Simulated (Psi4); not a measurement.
**CH2InN (SMILES N#[C][InH2]): HF/def2-QZVPP (density fitting, core potential, sweep point 6)**

What is the vertical ionisation energy of CH2InN at HF/def2-QZVPP (density fitting, core potential, sweep point 6)? 

Program for the calculation: Psi4 1.11.

### 1 The system as given

CH2InN: 5 atoms, total charge 0, spin state singlet. As SMILES, `N#[C][InH2]`. The coordinates come from a PBE0-D4/def2-TZVP relaxation.

Bond lengths: N1–C2 1.154 Å, C2–In3 2.136 Å, In3–H4 1.704 Å, In3–H5 1.704 Å. Angles: N1–C2–In3 180.0°, C2–In3–H4 114.3°, C2–In3–H5 114.4°, H4–In3–H5 131.3°.

### 2 A single-point energy at HF/def2-QZVPP (density fitting, core potential, sweep point 6)

Contents of input.in:

```
memory 1.6 GB

molecule {
  0 1
  N      0.144900    -1.912500     1.592000
  C      0.082200    -1.031400     0.848900
  In    -0.033600     0.599300    -0.526000
  H     -1.022800     0.306000    -1.881900
  H      0.879300     1.965100    -0.074400
  symmetry c1
}

set globals {
  puream true
  scf_type df
}

energy_value = energy('scf/def2-QZVPP')
print_variables()
```

Run with:

```console
$ psi4 input.in input.out -n 1
```

input.out, cut to the lines that bear on the results:

```text
[...]
    !!!  WARNING: ECP capability is in beta. Please check occupations closely.  !!!
[...]
  Running in c1 symmetry.
[...]
  Nuclear repulsion =   91.016401269210164
[...]
  Multiplicity = 1
[...]
  Nalpha       = 18
  Nbeta        = 18
[...]
    Number of basis functions: 256
[...]
   @DF-RHF iter   1:  -282.64153726932113   -1.84071e+00   1.62445e-03 DIIS/ADIIS
[...]
   @DF-RHF iter   8:  -282.70737553697734   -7.80901e-07   9.17010e-07 DIIS
[...]
    Orbital Energies [Eh]
    ---------------------
    Doubly Occupied:
       1A    -15.560741     2A    -11.236212     3A     -5.424146
       4A     -3.685368     5A     -3.677467     6A     -3.675570
       7A     -1.200082     8A     -1.074914     9A     -1.067828
      10A     -1.066638    11A     -1.064738    12A     -1.061731
      13A     -0.666180    14A     -0.561118    15A     -0.483755
      16A     -0.473453    17A     -0.461090    18A     -0.438574
[...]
  @DF-RHF Final Energy:  -282.70737553697734
   => Energetics <=
    Nuclear Repulsion Energy =             91.0164012692101636
    One-Electron Energy =                -641.6883285296615895
    Two-Electron Energy =                 267.9645517234740737
    Total Energy =                       -282.7073755369773380
[...]
 Multipole Moments:
 ------------------------------------------------------------------------------------
     Multipole            Electronic (a.u.)      Nuclear  (a.u.)        Total (a.u.)
 ------------------------------------------------------------------------------------
 L = 1.  Multiply by 2.5417464519 to convert [e a0] to [Debye]
 Dipole X            :         -1.8155172            1.7154038           -0.1001134
 Dipole Y            :         25.5571346          -24.1470439            1.4100908
 Dipole Z            :        -21.5495376           20.3605645           -1.1889731
 Magnitude           :                                                    1.8471696
[...]
```

Wall time 6 s (1 thread of Intel Xeon Platinum 8488C (Sapphire Rapids), shared host); peak memory 0.46 GiB.

### 3 The doublet cation

Contents of input.inp:

```
memory 1.6 GB

molecule system {
  1 2
  N      0.144900    -1.912500     1.592000
  C      0.082200    -1.031400     0.848900
  In    -0.033600     0.599300    -0.526000
  H     -1.022800     0.306000    -1.881900
  H      0.879300     1.965100    -0.074400
  symmetry c1
}

set {
  basis def2-QZVPP
  reference uhf
  puream true
  scf_type df
  maxiter 150
}

energy("hf")
```

Run with:

```console
$ psi4 -i input.inp -o input.out -n 1
```

input.out, cut to the lines that bear on the results:

```text
[...]
    !!!  WARNING: ECP capability is in beta. Please check occupations closely.  !!!
[...]
  Running in c1 symmetry.
[...]
  Nuclear repulsion =   91.016401269210164
[...]
  Multiplicity = 2
[...]
  Nalpha       = 18
  Nbeta        = 17
[...]
    Number of basis functions: 256
[...]
   @DF-UHF iter   1:  -282.22007882955654   -1.41926e+00   1.54463e-03 DIIS/ADIIS
[...]
   @DF-UHF iter  17:  -282.30524334200476   -4.66674e-07   7.84638e-07 DIIS
[...]
   @S^2 Observed:                9.792596612E-01
[...]
    Orbital Energies [Eh]
    ---------------------
    Alpha Occupied:
       1A    -15.762098     2A    -11.418538     3A     -5.690673
       4A     -3.951241     5A     -3.947440     6A     -3.940972
       7A     -1.402932     8A     -1.348887     9A     -1.335821
      10A     -1.333477    11A     -1.329246    12A     -1.325508
      13A     -0.914220    14A     -0.818142    15A     -0.796958
      16A     -0.704673    17A     -0.663619    18A     -0.656071
    Alpha Virtual:
      19A     -0.201133    20A     -0.140584    21A     -0.098562
      22A     -0.079890    23A     -0.076324    24A     -0.064330
      25A     -0.051512    26A     -0.028897    27A     -0.016415
[...]
  @DF-UHF Final Energy:  -282.30524334200476
   => Energetics <=
    Nuclear Repulsion Energy =             91.0164012692101636
    One-Electron Energy =                -633.0637212827651865
    Two-Electron Energy =                 259.7420766715502509
    Total Energy =                       -282.3052433420047578
  UHF NO Occupations:
  HONO-2 :   16  A 1.9645264
  HONO-1 :   17  A 1.9394667
[...]
 Multipole Moments:
 ------------------------------------------------------------------------------------
     Multipole            Electronic (a.u.)      Nuclear  (a.u.)        Total (a.u.)
 ------------------------------------------------------------------------------------
 L = 1.  Multiply by 2.5417464519 to convert [e a0] to [Debye]
 Dipole X            :         -1.8582493            1.7154038           -0.1428455
 Dipole Y            :         26.1342411          -24.1470439            1.9871972
 Dipole Z            :        -22.0388002           20.3605645           -1.6782358
 Magnitude           :                                                    2.6049632
[...]
```

It took 8.1 s on 1 thread of Intel Xeon Platinum 8488C (Sapphire Rapids), shared host; peak memory 0.46 GiB.

### 4 Outcome

At HF/def2-QZVPP (density fitting, core potential, sweep point 6):

```
                                          quantity          value
                      singlet CH2InN: total energy  -282.70738 Eh
                     singlet CH2InN: dipole moment         4.70 D
                       singlet CH2InN: HOMO energy      -11.93 eV
                       singlet CH2InN: LUMO energy       -0.13 eV
                     singlet CH2InN: HOMO–LUMO gap       11.81 eV
                      doublet cation: total energy  -282.30524 Eh
doublet cation: HOMO energy (highest over α and β)      -16.90 eV
 doublet cation: LUMO energy (lowest over α and β)       -9.92 eV
                              doublet cation: ⟨S²⟩          0.979
vertical ionisation energy (to the doublet cation)      10.943 eV
```

**Reading.** Removing an electron at fixed nuclei costs 10.94 eV (1056 kJ/mol). −ε(HOMO) before ionisation, 11.93 eV, is 0.99 eV above this ionisation energy. ⟨S²⟩ (doublet cation) is 0.98 where a pure doublet has 0.75: the reference is spin-contaminated.
